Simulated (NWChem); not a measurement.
## Atomisation of cyclopentadiene (C5H6)

```xyz
11

C     -0.7318     0.0000    -0.9906
C     -1.1755     0.0000     0.2850
C      0.0000     0.0000     1.2097
C      1.1755     0.0000     0.2850
C      0.7318     0.0000    -0.9906
H     -1.3535     0.0000    -1.8880
H     -2.2158     0.0000     0.6134
H      0.0000    -0.8809     1.8794
H      0.0000     0.8809     1.8794
H      2.2158     0.0000     0.6134
H      1.3535     0.0000    -1.8880
```
Charge 0, spin multiplicity 1.

Program: NWChem. All single points use one geometry, from PBE0/def2-SVP, a minimum by its harmonic frequencies. It is one conformer; others weren't searched.

Basis set: def2-TZVP. The atomisation energy is electronic alone: no zero-point, thermal, spin-orbit or counterpoise terms. No value is extrapolated to the basis-set limit. Free atoms are single determinants with multiplicities C 3, H 2. Correlated methods freeze the same cores in atoms and molecule, 5 orbitals in all.

B3LYP has NWChem's definition, with VWN1-RPA local correlation. No SCF solution was tested for a lower state. Open-shell Hartree-Fock references start from PBE0 orbitals.

**Question.** Order these methods by the atomisation energy they give, lowest first: MP2, B3LYP, HF, CAM-B3LYP, BP86.

**Answer.** HF (877.7 kcal/mol), MP2 (1165.1 kcal/mol), B3LYP (1171.2 kcal/mol), CAM-B3LYP (1178.3 kcal/mol), BP86 (1214.4 kcal/mol)
